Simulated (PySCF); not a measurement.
**CH7GeN: core binding energies at several levels of theory**

Aim: compute the core binding energies of CH7GeN (`[CH3][GeH2][NH2]`) at several levels, and see how far they spread and what each costs.

The runs use PySCF 2.14.0, with density-fitted response routines of our own; the level of theory stands in each step. All values are computed, except where a source is named. Atoms are numbered from 0 throughout.

## (1) Starting geometry

10 atoms, charge 0, multiplicity 1; geometry from: GFN2-xTB. The atoms were then displaced at random by about 0.01 Å, so the start is not that level's minimum.

Bonds of the start (Å): C0–Ge1 1.95, Ge1–N2 1.80, C0–H3 1.10, C0–H4 1.07, C0–H5 1.07, Ge1–H6 1.51, Ge1–H7 1.53, N2–H8 0.99, N2–H9 1.02.

## (2) Optimising the geometry at PBE0-D3(BJ)/def2-SVP

Job settings and geometry (Å):

```
{"job": {"xc": "PBE0", "basis": "def2-SVP", "d3": "d3bj", "grid": 1, "shake": 0.01, "kind": "geom"}, "charge": 0, "multiplicity": 1}
C     -1.420190    -0.257010     0.183570
Ge     0.268950     0.656920    -0.153960
N      1.564580    -0.555880     0.164280
H     -2.239170     0.462370     0.077810
H     -1.459580    -0.651920     1.173520
H     -1.600070    -1.041410    -0.526180
H      0.564050     1.779450     0.809120
H      0.337360     1.261030    -1.554720
H      1.499280    -1.437390    -0.279950
H      2.535230    -0.237090     0.085460
```

Started as:

```sh
OMP_NUM_THREADS=1 python probes_run.py task.json out
```

This one command runs all jobs of the session in turn.

The log of the run:

```text
step   0  E = -2173.36944962  max force = 0.026196
step   1  E = -2173.37232768  max force = 0.012447
step   2  E = -2173.37312305  max force = 0.003246
step   3  E = -2173.37336534  max force = 0.001258
step   4  E = -2173.37343337  max force = 0.000981
step   5  E = -2173.37346207  max force = 0.000732
step   6  E = -2173.37350311  max force = 0.000897
step   7  E = -2173.37355474  max force = 0.001103
step   8  E = -2173.37359654  max force = 0.001150
step   9  E = -2173.37361207  max force = 0.000594
step  10  E = -2173.37361527  max force = 0.000136
optimisation converged
```

Run time: 31 s. Hardware: 1 thread of Arm Neoverse V2, shared host; peak memory 0.4 GiB.

Relaxation path:

```tsv
step	energy from step 0 (eV)	largest force component (eV/Å)
0	0.0000	1.3471
1	-0.0783	0.6401
2	-0.1000	0.1669
3	-0.1066	0.0647
4	-0.1084	0.0504
5	-0.1092	0.0376
6	-0.1103	0.0461
7	-0.1117	0.0567
8	-0.1128	0.0591
9	-0.1133	0.0305
10	-0.1134	0.0070
```

Distances of close pairs at the start and the end, largest changes first:

```tsv
bond	before (Å)	after (Å)	change (Å)
Ge1–N2	1.803	1.843	+0.040
Ge1–H6	1.508	1.542	+0.034
C0–H4	1.067	1.099	+0.033
N2–H8	0.989	1.017	+0.028
C0–H5	1.073	1.100	+0.027
Ge1–H7	1.527	1.554	+0.027
N2–H9	1.025	1.017	-0.008
C0–H3	1.095	1.100	+0.005
```

The end geometry stands in the next job.

```tsv
at the end point	value
point group (found at 0.08 Å tolerance)	C1
rotational constants (GHz, main isotopes)	12.993, 5.920, 4.456
dipole moment (D)	0.93
```

## (3) X-ray photoelectron lines: SCAN, X2C

Job settings and geometry (Å):

```
{"job": {"kind": "xps"}, "charge": 0, "multiplicity": 1}
C     -1.313176    -0.179095     0.395468
Ge     0.383669     0.666046    -0.045257
N      1.712311    -0.579551     0.237585
H     -2.139462     0.542504     0.318516
H     -1.277569    -0.574028     1.420710
H     -1.518572    -1.012067    -0.293296
H      0.697409     1.840941     0.902852
H      0.326739     1.214821    -1.497530
H      1.655352    -1.391774    -0.372222
H      2.653446    -0.201281     0.161016
```

Level: delta-SCF UKS SCAN, pcX-2 on the ionised atom, pcseg-1 elsewhere, spin-free X2C.

The log of the run:

```text
ground state, core basis on atom 0 (C), 121 functions
  cycle   1  E = -2190.94905201  |g| = 5.72e-01
  cycle   2  E = -2190.81898702  |g| = 9.07e-01
  cycle   3  E = -2191.02279601  |g| = 9.49e-02
  cycle   4  E = -2191.02500648  |g| = 4.46e-02
  cycle   5  E = -2191.02548212  |g| = 8.50e-03
  cycle   6  E = -2191.02550284  |g| = 1.92e-03
  cycle   7  E = -2191.02550198  |g| = 6.61e-04
  cycle   8  E = -2191.02550265  |g| = 1.34e-04
  E(ground) = -2191.16137414 Eh
hole in C 1s of atom 0
  cycle   1  E = -2179.78933436  |g| = 1.50e+00
  cycle   2  E = -2179.18281409  |g| = 1.76e+00
  cycle   3  E = -2180.31539224  |g| = 3.26e-01
  cycle   4  E = -2180.34442312  |g| = 1.81e-01
  cycle   5  E = -2180.35864992  |g| = 5.52e-02
  cycle   6  E = -2180.36001269  |g| = 6.92e-03
  cycle   7  E = -2180.36004100  |g| = 3.27e-03
  cycle   8  E = -2180.36004880  |g| = 1.01e-03
  cycle   9  E = -2180.36005059  |g| = 5.06e-04
  cycle  10  E = -2180.36005122  |g| = 8.19e-05
  E(ion) = -2180.49501777 Eh   <S^2> = 0.7684   hole on atom = 1.000   binding energy = 290.246 eV
ground state, core basis on atom 2 (N), 121 functions
  cycle   1  E = -2191.04038220  |g| = 7.41e-02
  cycle   2  E = -2191.04034095  |g| = 2.48e-02
  cycle   3  E = -2191.04022065  |g| = 3.42e-02
  cycle   4  E = -2191.04047747  |g| = 3.33e-03
  cycle   5  E = -2191.04048274  |g| = 9.37e-04
  cycle   6  E = -2191.04047878  |g| = 8.73e-05
  E(ground) = -2191.17483685 Eh
hole in N 1s of atom 2
  cycle   1  E = -2175.47588307  |g| = 1.86e+00
  cycle   2  E = -2174.90482152  |g| = 2.03e+00
  cycle   3  E = -2176.14004049  |g| = 3.50e-01
  cycle   4  E = -2176.17603303  |g| = 9.37e-02
  cycle   5  E = -2176.17978680  |g| = 4.38e-02
  cycle   6  E = -2176.18084473  |g| = 9.31e-03
  cycle   7  E = -2176.18089484  |g| = 2.41e-03
  cycle   8  E = -2176.18089792  |g| = 1.00e-03
  cycle   9  E = -2176.18089796  |g| = 3.06e-04
  E(ion) = -2176.31496132 Eh   <S^2> = 0.7658   hole on atom = 1.000   binding energy = 404.358 eV
```

Wall time 8.1 s (1 thread of Arm Neoverse V2, shared host); peak memory 0.4 GiB.

Binding energies by hole, beside the orbital energy of the ground state; the difference holds orbital relaxation and, for a density functional, its self-interaction error:

```tsv
hole	stands for	environment	ΔSCF (eV)	−ε (eV)	⟨S²⟩
C1s on C0	C0	methyl carbon bonded to Ge	290.25	273.4	0.768
N1s on N2	N2	nitrogen bonded to Ge, 2 H	404.36	385.4	0.766
```

## (4) Core holes by ΔSCF: B3LYP, X2C

Same as in step 3 but for these lines:

```diff
@@ -1,2 +1,2 @@
-{"job": {"kind": "xps"}, "charge": 0, "multiplicity": 1}
+{"job": {"kind": "xps", "xc": "B3LYP"}, "charge": 0, "multiplicity": 1}
 C     -1.313176    -0.179095     0.395468
```

With the program's defaults for keys left out, this is: delta-SCF UKS B3LYP, pcX-2 on the ionised atom, pcseg-1 elsewhere, spin-free X2C.

The log of the run:

```text
ground state, core basis on atom 0 (C), 121 functions
  cycle   1  E = -2191.10568322  |g| = 5.10e-01
  cycle   2  E = -2191.03206807  |g| = 7.48e-01
  cycle   3  E = -2191.16535859  |g| = 6.71e-02
  cycle   4  E = -2191.16626553  |g| = 3.20e-02
  cycle   5  E = -2191.16650648  |g| = 4.21e-03
  cycle   6  E = -2191.16651624  |g| = 7.65e-04
  cycle   7  E = -2191.16651606  |g| = 1.53e-04
  E(ground) = -2191.17024791 Eh
hole in C 1s of atom 0
  cycle   1  E = -2179.93382622  |g| = 1.51e+00
  cycle   2  E = -2179.45434347  |g| = 1.70e+00
  cycle   3  E = -2180.47004296  |g| = 2.55e-01
  cycle   4  E = -2180.49246722  |g| = 1.02e-01
  cycle   5  E = -2180.49667218  |g| = 3.22e-02
  cycle   6  E = -2180.49714733  |g| = 3.04e-03
  cycle   7  E = -2180.49715630  |g| = 1.10e-03
  cycle   8  E = -2180.49715640  |g| = 4.65e-04
  E(ion) = -2180.50082152 Eh   <S^2> = 0.7601   hole on atom = 1.000   binding energy = 290.330 eV
ground state, core basis on atom 2 (N), 121 functions
  cycle   1  E = -2191.18103443  |g| = 5.29e-02
  cycle   2  E = -2191.18101719  |g| = 1.92e-02
  cycle   3  E = -2191.18098557  |g| = 2.26e-02
  cycle   4  E = -2191.18109496  |g| = 1.86e-03
  cycle   5  E = -2191.18109694  |g| = 4.94e-04
  E(ground) = -2191.18466771 Eh
hole in N 1s of atom 2
  cycle   1  E = -2175.62686359  |g| = 1.87e+00
  cycle   2  E = -2175.15165972  |g| = 1.99e+00
  cycle   3  E = -2176.29584870  |g| = 2.85e-01
  cycle   4  E = -2176.32115846  |g| = 6.33e-02
  cycle   5  E = -2176.32277211  |g| = 2.67e-02
  cycle   6  E = -2176.32315245  |g| = 3.80e-03
  cycle   7  E = -2176.32316163  |g| = 1.01e-03
  cycle   8  E = -2176.32316261  |g| = 4.44e-04
  E(ion) = -2176.32698271 Eh   <S^2> = 0.7590   hole on atom = 1.000   binding energy = 404.298 eV
```

It took 8.7 s on 1 thread of Arm Neoverse V2, shared host; peak memory 0.46 GiB.

Binding energies by hole, beside the orbital energy of the ground state; the difference holds orbital relaxation and, for a density functional, its self-interaction error:

```tsv
hole	stands for	environment	ΔSCF (eV)	−ε (eV)	⟨S²⟩
C1s on C0	C0	methyl carbon bonded to Ge	290.33	276.7	0.760
N1s on N2	N2	nitrogen bonded to Ge, 2 H	404.30	389.1	0.759
```

## (5) Core holes by ΔSCF: PBE0, X2C

Same as in step 4 but for these lines:

```diff
@@ -1,2 +1,2 @@
-{"job": {"kind": "xps", "xc": "B3LYP"}, "charge": 0, "multiplicity": 1}
+{"job": {"kind": "xps", "xc": "PBE0"}, "charge": 0, "multiplicity": 1}
 C     -1.313176    -0.179095     0.395468
```

Level: delta-SCF UKS PBE0, pcX-2 on the ionised atom, pcseg-1 elsewhere, spin-free X2C.

The log of the run:

```text
ground state, core basis on atom 0 (C), 121 functions
  cycle   1  E = -2190.68066320  |g| = 4.45e-01
  cycle   2  E = -2190.64353363  |g| = 5.92e-01
  cycle   3  E = -2190.72645852  |g| = 5.10e-02
  cycle   4  E = -2190.72696246  |g| = 2.50e-02
  cycle   5  E = -2190.72711098  |g| = 3.10e-03
  cycle   6  E = -2190.72711497  |g| = 5.13e-04
  cycle   7  E = -2190.72711465  |g| = 1.27e-04
  E(ground) = -2190.73009891 Eh
hole in C 1s of atom 0
  cycle   1  E = -2179.51498483  |g| = 1.51e+00
  cycle   2  E = -2179.17527028  |g| = 1.58e+00
  cycle   3  E = -2180.05368614  |g| = 2.40e-01
  cycle   4  E = -2180.07500297  |g| = 7.89e-02
  cycle   5  E = -2180.07748908  |g| = 2.73e-02
  cycle   6  E = -2180.07783564  |g| = 2.93e-03
  cycle   7  E = -2180.07784582  |g| = 1.17e-03
  cycle   8  E = -2180.07784831  |g| = 4.35e-04
  E(ion) = -2180.08075540 Eh   <S^2> = 0.7633   hole on atom = 1.000   binding energy = 289.783 eV
ground state, core basis on atom 2 (N), 121 functions
  cycle   1  E = -2190.74164280  |g| = 7.34e-02
  cycle   2  E = -2190.74162006  |g| = 2.30e-02
  cycle   3  E = -2190.74159309  |g| = 2.54e-02
  cycle   4  E = -2190.74174100  |g| = 2.40e-03
  cycle   5  E = -2190.74174349  |g| = 4.78e-04
  E(ground) = -2190.74459803 Eh
hole in N 1s of atom 2
  cycle   1  E = -2175.20371782  |g| = 1.86e+00
  cycle   2  E = -2174.86425047  |g| = 1.87e+00
  cycle   3  E = -2175.87783850  |g| = 2.66e-01
  cycle   4  E = -2175.90043871  |g| = 5.30e-02
  cycle   5  E = -2175.90157395  |g| = 2.13e-02
  cycle   6  E = -2175.90181960  |g| = 3.42e-03
  cycle   7  E = -2175.90182939  |g| = 1.05e-03
  cycle   8  E = -2175.90183026  |g| = 4.09e-04
  E(ion) = -2175.90490681 Eh   <S^2> = 0.7611   hole on atom = 1.000   binding energy = 403.809 eV
```

Wall time 8.5 s (1 thread of Arm Neoverse V2, shared host); peak memory 0.46 GiB.

Binding energies by hole, beside the orbital energy of the ground state; the difference holds orbital relaxation and, for a density functional, its self-interaction error:

```tsv
hole	stands for	environment	ΔSCF (eV)	−ε (eV)	⟨S²⟩
C1s on C0	C0	methyl carbon bonded to Ge	289.78	278.1	0.763
N1s on N2	N2	nitrogen bonded to Ge, 2 H	403.81	390.9	0.761
```

## (6) Core holes by ΔSCF: PBE, X2C

Same as in step 5 but for these lines:

```diff
@@ -1,2 +1,2 @@
-{"job": {"kind": "xps", "xc": "PBE0"}, "charge": 0, "multiplicity": 1}
+{"job": {"kind": "xps", "xc": "PBE"}, "charge": 0, "multiplicity": 1}
 C     -1.313176    -0.179095     0.395468
```

With the program's defaults for keys left out, this is: delta-SCF UKS PBE, pcX-2 on the ionised atom, pcseg-1 elsewhere, spin-free X2C.

The log of the run:

```text
ground state, core basis on atom 0 (C), 121 functions
  cycle   1  E = -2190.57807301  |g| = 6.09e-01
  cycle   2  E = -2190.34577827  |g| = 1.12e+00
  cycle   3  E = -2190.66240806  |g| = 1.28e-01
  cycle   4  E = -2190.66619037  |g| = 5.92e-02
  cycle   5  E = -2190.66701275  |g| = 9.72e-03
  cycle   6  E = -2190.66705367  |g| = 1.67e-03
  cycle   7  E = -2190.66705094  |g| = 4.35e-04
  E(ground) = -2190.67119337 Eh
hole in C 1s of atom 0
  cycle   1  E = -2179.46680902  |g| = 1.52e+00
  cycle   2  E = -2178.44231380  |g| = 2.04e+00
  cycle   3  E = -2179.95492220  |g| = 4.08e-01
  cycle   4  E = -2179.96616722  |g| = 3.70e-01
  cycle   5  E = -2180.02848641  |g| = 7.11e-02
  cycle   6  E = -2180.03098485  |g| = 7.19e-03
  cycle   7  E = -2180.03101742  |g| = 2.13e-03
  cycle   8  E = -2180.03101987  |g| = 5.72e-04
  cycle   9  E = -2180.03102036  |g| = 2.30e-04
  E(ion) = -2180.03507377 Eh   <S^2> = 0.7609   hole on atom = 1.000   binding energy = 289.424 eV
ground state, core basis on atom 2 (N), 121 functions
  cycle   1  E = -2190.68162299  |g| = 9.05e-02
  cycle   2  E = -2190.68149280  |g| = 3.08e-02
  cycle   3  E = -2190.68114746  |g| = 4.96e-02
  cycle   4  E = -2190.68169984  |g| = 4.39e-03
  cycle   5  E = -2190.68170667  |g| = 1.30e-03
  cycle   6  E = -2190.68170641  |g| = 1.39e-04
  E(ground) = -2190.68565149 Eh
hole in N 1s of atom 2
  cycle   1  E = -2175.15443804  |g| = 1.88e+00
  cycle   2  E = -2174.27525602  |g| = 2.26e+00
  cycle   3  E = -2175.79998956  |g| = 3.81e-01
  cycle   4  E = -2175.84310622  |g| = 1.39e-01
  cycle   5  E = -2175.85161273  |g| = 5.77e-02
  cycle   6  E = -2175.85337371  |g| = 9.02e-03
  cycle   7  E = -2175.85341597  |g| = 2.30e-03
  cycle   8  E = -2175.85342028  |g| = 4.05e-04
  E(ion) = -2175.85767749 Eh   <S^2> = 0.7590   hole on atom = 1.000   binding energy = 403.490 eV
```

Run time: 4.9 s. Hardware: 1 thread of Arm Neoverse V2, shared host; peak memory 0.46 GiB.

The holes in one table. −ε is the ground-state orbital energy:

```tsv
hole	stands for	environment	ΔSCF (eV)	−ε (eV)	⟨S²⟩
C1s on C0	C0	methyl carbon bonded to Ge	289.42	268.9	0.761
N1s on N2	N2	nitrogen bonded to Ge, 2 H	403.49	380.1	0.759
```

(Continued in part 2 of 2.)
